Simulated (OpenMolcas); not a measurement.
# C7H13N (heptanenitrile) at HF/ANO-L-VDZP (RICD fitting, fitting threshold 0.001), part 2 of 2

OpenMolcas 26.06.

## 3. The triplet at the same level

Input file job.inp:

```
&gateway
coord
21
bohr
C     -1.77333789    -5.64455524     0.11774883
C      0.02394283    -3.67925897    -0.97662936
C     -0.78992442    -0.99320226    -0.30590887
C      1.01391365     0.97577898    -1.40285709
C      0.11166392     3.69458465    -1.02561106
C      0.16956513     4.53645764     1.74990529
C      2.70253513     4.46617872     2.74310755
N      4.72444759     4.41065857     3.50134126
H     -1.16732162    -7.54089541    -0.39058749
H     -3.67901331    -5.35918770    -0.60010143
H     -1.82857459    -5.51110278     2.16859301
H      0.09057457    -3.87998568    -3.03027033
H      1.92850330    -4.01064134    -0.25390360
H     -2.69372900    -0.65977898    -1.03676044
H     -0.86175291    -0.82257888     1.74954624
H      1.21123886     0.63356848    -3.42960725
H      2.88081189     0.75309366    -0.54957015
H     -1.82007082     3.88612729    -1.72872146
H      1.31564623     4.96155153    -2.12518600
H     -1.02351346     3.31055451     2.90649327
H     -0.53558618     6.47261433     1.91899798
basis=ANO-L-VDZP
group=NoSym
ricd
acd
cdthreshold=0.001
&seward
&scf
uhf
spin=3
prorbitals=1 1
&alaska
```

Command:

```sh
$ export MOLCAS_MEM=1860
$ pymolcas job.inp > job.log
```

The program printed:

```text
--- Start Module: gateway ---

                                              &GATEWAY

                       available to each process: 1.9 GB of memory, 1 thread

++    Symmetry information:
      ---------------------

                    Character Table for C1

                             E
                    a        1  x, y, xy, Rz, z, xz, Ry, yz, Rx, I
--

++    Basis set information:
      ----------------------

      Basis set label: C.ANO-L...3S2P1D.

      Electronic valence basis set:
      ------------------
      Associated Effective Charge   6.000000 au
      Associated Actual Charge      6.000000 au
      Nuclear Model: Point charge

      Shell  nPrim  nBasis  Cartesian Spherical Contaminant
         s      14       3        X
         p       9       2        X
         d       4       1                 X

      Basis set label: N.ANO-L...3S2P1D.

      Electronic valence basis set:
      ------------------
      Associated Effective Charge   7.000000 au
      Associated Actual Charge      7.000000 au
      Nuclear Model: Point charge

      Shell  nPrim  nBasis  Cartesian Spherical Contaminant
         s      14       3        X
         p       9       2        X
         d       4       1                 X

      Basis set label: H.ANO-L...2S1P.

      Electronic valence basis set:
      ------------------
      Associated Effective Charge   1.000000 au
      Associated Actual Charge      1.000000 au
      Nuclear Model: Point charge

      Shell  nPrim  nBasis  Cartesian Spherical Contaminant
         s       8       2        X
         p       4       1        X
--

++    Molecular structure info:
      -------------------------

                    ************************************************
                    **** Cartesian Coordinates / bohr, angstrom ****
                    ************************************************

     Center  Label                x              y              z                     x              y              z
        1      C1              -1.773338      -5.644555       0.117749             -0.938410      -2.986970       0.062310
        2      C2               0.023943      -3.679259      -0.976629              0.012670      -1.946980      -0.516810
        3      C3              -0.789924      -0.993202      -0.305909             -0.418010      -0.525580      -0.161880
[... 17 lines of this table left out ...]
       21      H21             -0.535586       6.472614       1.918998             -0.283420       3.425160       1.015490

                    *************************************************
                    **** InterNuclear Distances / bohr, angstrom ****
                    *************************************************

     Atom centers         bohr        angstrom
    9 H9        1 C1      2.054694        1.087297
   11 H11       1 C1      2.055924        1.087948
   10 H10       1 C1      2.056293        1.088144
[... 5 lines of this table left out ...]
   16 H16       4 C4      2.064888        1.092692
   19 H19       5 C5
   20 H20       6 C6      2.064938        1.092718
   14 H14       3 C3      2.066346        1.093463
   21 H21       6 C6      2.067494        1.094071
[... 80 lines of this table left out ...]
   15 H15       6 C6      5.457370        2.887916
--

            Nuclear Potential Energy            353.30481378 au

--- Stop Module: gateway /rc=_RC_ALL_IS_WELL_ ---

--- Start Module: seward ---

                                              &SEWARD

                       available to each process: 1.9 GB of memory, 1 thread

               SEWARD will generate:
                  Multipole Moment integrals up to order  2
                  Kinetic Energy integrals
                  Nuclear Attraction integrals (point charge)
                  One-Electron Hamiltonian integrals
                  Velocity integrals
                  Orbital angular momentum around (  0.6969   0.8479   0.4985 )
                  Velocity quadrupole around (  0.6969   0.8479   0.4985 )
                  RI decomposed two-electron repulsion integrals stored Cholesky style
                   - aCD auxiliary basis
                   - CD Threshold:   1.00E-03

                   Integrals are discarded if absolute value <: 1.00E-14
                   Integral cutoff threshold is set to       <: 1.00E-16

            Nuclear Potential Energy            353.30481378 au

      Basis set specifications :
      Symmetry species         a
      Basis functions          177

--- Stop Module: seward /rc=_RC_ALL_IS_WELL_ ---
--- Module seward spent 25 seconds ---

--- Start Module: scf ---

                                                &SCF

                       available to each process: 1.9 GB of memory, 1 thread

++    Input section:
      --------------

      Header of the integral files:

      Cartesian coordinates in angstrom:
      -----------------------------------------------------
      No.  Label        X            Y            Z
      -----------------------------------------------------
       1   C1        -0.93841000  -2.98697000   0.06231000
       2   C2         0.01267000  -1.94698000  -0.51681000
       3   C3        -0.41801000  -0.52558000  -0.16188000
[... 17 lines of this table left out ...]
      21   H21       -0.28342000   3.42516000   1.01549000
      -----------------------------------------------------
      Nuclear repulsion energy =  353.30481378
--

++    Orbital specifications:
      -----------------------

[... 39 lines left out ...]
++ Convergence information
                               UHF SCF        iterations: Energy and convergence statistics
[... 66 lines left out ...]
       Convergence after  63 Iterations
[... 3 lines left out ...]
 *                                             SCF/KS-DFT Program, Final results                                             *
 *                                                       Final Results                                                       *
[... 198 lines left out ...]
      Title: Natural orbitals
[... 35 lines left out ...]
          Orbital           81        82        83        84        85        86        87        88        89        90
          Energy            0.9352    0.8577    1.8252    1.6518    2.3658    2.5025    1.4859    2.1388    2.2234    0.8002
          Occ. No.          0.0000    0.0000    0.0000    0.0000    0.0000    0.0000    0.0000    0.0000    0.0000    0.0000

          Orbital           91        92        93        94        95        96        97        98        99       100
          Energy            0.3834    3.3456    1.9672    1.0953    1.1093    2.2288    2.9781    1.4915    2.2913    1.7213
          Occ. No.          0.0000    0.0000    0.0000    0.0000    0.0000    0.0000    0.0000    0.0000    0.0000    0.0000

          Orbital          101       102       103       104       105       106       107       108       109       110
          Energy            1.3018    2.1319    0.7295    1.6126    1.8932    2.3411    1.8293    1.3627    1.3307    1.9401
          Occ. No.          0.0000    0.0000    0.0000    0.0000    0.0000    0.0000    0.0000    0.0000    0.0000    0.0000

          Orbital          111       112       113       114       115       116       117       118       119       120
          Energy            2.0998    1.3102    1.4475    0.9723    1.3110    2.2193    3.4771    1.8649    2.4466    3.1632
          Occ. No.          0.0000    0.0000    0.0000    0.0000    0.0000    0.0000    0.0000    0.0000    0.0000    0.0000

          Orbital          121       122       123       124       125       126       127       128       129       130
          Energy            2.1185    0.7692    1.1068    1.6033    0.7371    2.8423    3.0335    2.6339    1.4213    2.7074
          Occ. No.          0.0000    0.0000    0.0000    0.0000    0.0000    0.0000    0.0000    0.0000    0.0000    0.0000

          Orbital          131       132       133       134       135       136       137       138       139       140
          Energy            2.9951    0.8268    2.5039    3.1888    1.9200    2.6808    2.8932    3.0979    2.3425    1.8911
          Occ. No.          0.0000    0.0000    0.0000    0.0000    0.0000    0.0000    0.0000    0.0000    0.0000    0.0000

          Orbital          141       142       143       144
          Energy            1.4498    1.1083    3.3692    1.3162
          Occ. No.          0.0000    0.0000    0.0000    0.0000

--

++    Molecular properties:
      ---------------------

      Charge (e):
                      =   -0.0000
      Dipole Moment (debye):
      Origin of the operator (angstrom)=    0.3688    0.4487    0.2638
                   X= -2.9275E+00               Y= -2.9304E-01               Z= -1.4135E+00           Total=  3.2641E+00
      Quadrupole Moment (debye*angstrom):
      Origin of the operator (angstrom)=    0.3688    0.4487    0.2638
                  XX= -6.0102E+01              XY= -5.8568E+00              XZ= -5.2953E+00              YY= -5.2238E+01
                  YZ= -2.1306E+00              ZZ= -5.4163E+01
      In traceless form (debye*angstrom)
                  XX= -6.9013E+00              XY= -8.7852E+00              XZ= -7.9429E+00              YY=  4.8942E+00
                  YZ= -3.1959E+00              ZZ=  2.0071E+00
--

--- Stop Module: scf /rc=_RC_ALL_IS_WELL_ ---
--- Module scf spent 2 minutes 33 seconds ---

--- Start Module: alaska ---

                                              &ALASKA

                       available to each process: 1.9 GB of memory, 1 thread

                     Threshold for contributions to the gradient: 1.000E-07

                    ********************************************
                    * Symmetry Adapted Cartesian Displacements *
                    ********************************************

           Irreducible representation : a
           Basis function(s) of irrep: x, y, xy, Rz, z, xz, Ry, yz, Rx, I

 Basis Label        Type   Center Phase
   1   C1           x         1     1
   2   C1           y         1     1
   3   C1           z         1     1
   4   C2           x         2     1
   5   C2           y         2     1
   6   C2           z         2     1
   7   C3           x         3     1
   8   C3           y         3     1
   9   C3           z         3     1
  10   C4           x         4     1
  11   C4           y         4     1
  12   C4           z         4     1
  13   C5           x         5     1
  14   C5           y         5     1
  15   C5           z         5     1
  16   C6           x         6     1
  17   C6           y         6     1
  18   C6           z         6     1
  19   C7           x         7     1
  20   C7           y         7     1
  21   C7           z         7     1
  22   N8           x         8     1
  23   N8           y         8     1
  24   N8           z         8     1
  25   H9           x         9     1
  26   H9           y         9     1
  27   H9           z         9     1
  28   H10          x        10     1
  29   H10          y        10     1
  30   H10          z        10     1
  31   H11          x        11     1
  32   H11          y        11     1
  33   H11          z        11     1
  34   H12          x        12     1
  35   H12          y        12     1
  36   H12          z        12     1
  37   H13          x        13     1
  38   H13          y        13     1
  39   H13          z        13     1
  40   H14          x        14     1
  41   H14          y        14     1
  42   H14          z        14     1
  43   H15          x        15     1
  44   H15          y        15     1
  45   H15          z        15     1
  46   H16          x        16     1
  47   H16          y        16     1
  48   H16          z        16     1
  49   H17          x        17     1
  50   H17          y        17     1
  51   H17          z        17     1
  52   H18          x        18     1
  53   H18          y        18     1
  54   H18          z        18     1
  55   H19          x        19     1
  56   H19          y        19     1
  57   H19          z        19     1
  58   H20          x        20     1
  59   H20          y        20     1
  60   H20          z        20     1
  61   H21          x        21     1
  62   H21          y        21     1
  63   H21          z        21     1

                     No automatic utilization of translational and rotational invariance of the energy is employed.

 RI-ERI gradients!

 **************************************************
 *              Molecular gradients               *
 **************************************************

  Irreducible representation: a
 ------------------------------------------------------------------------------------------
                              X                       Y                       Z
 ------------------------------------------------------------------------------------------
  C1               -2.81123271688477E-03    9.14509762849569E-04    1.82535457198374E-03
  C2                4.24124861353281E-03   -7.13771084288162E-04   -3.04375363638165E-03
  C3               -6.48743569874277E-03    1.98991352143540E-03    3.09997780219196E-03
[... 17 lines of this table left out ...]
  H21               5.51044888234031E-03   -4.29087542422657E-04    1.58396335487854E-03
 ------------------------------------------------------------------------------------------

--- Stop Module: alaska /rc=_RC_ALL_IS_WELL_ ---
--- Module alaska spent 2 minutes 13 seconds ---

.##################.
.# Happy landing! #.
.##################.

    Timing: Wall=313.02 User=305.38 System=7.55
```

Run time: 5.2 min. Hardware: 1 thread of Arm Neoverse V1, shared host; peak memory 0.41 GiB.

## 4. Results

The summary covers parts 1 to 2.

At HF/ANO-L-VDZP (RICD fitting, fitting threshold 0.001):

| quantity | value |
| --- | --- |
| singlet: total energy | -327.18974 Eh |
| singlet: dipole moment | 4.24 D |
| singlet: HOMO energy | -12.28 eV |
| singlet: LUMO energy | 2.49 eV |
| singlet: HOMO–LUMO gap | 14.77 eV |
| singlet: largest force on an atom | 2.337 eV/Å |
| triplet: total energy | -326.97425 Eh |
| triplet: dipole moment | 3.26 D |
| triplet: HOMO energy (highest over α and β) | -6.36 eV |
| triplet: LUMO energy (lowest over α and β) | 0.10 eV |
| triplet: ⟨S²⟩ | 2.020 |
| triplet: largest force on an atom | 17.270 eV/Å |
| vertical energy of the triplet above the singlet | 5.864 eV |

**Reading.** At this shape the triplet lies 5.86 eV (566 kJ/mol) above the singlet. The largest force (singlet) is 2.34 eV/Å: the shape isn't a stationary point for this species at this level. Mulliken charges (singlet) run from -0.26 on N8 to +0.18 on C7; they depend strongly on the basis. Mulliken charges (triplet) run from -0.20 on N8 to +0.15 on C7; they depend strongly on the basis.
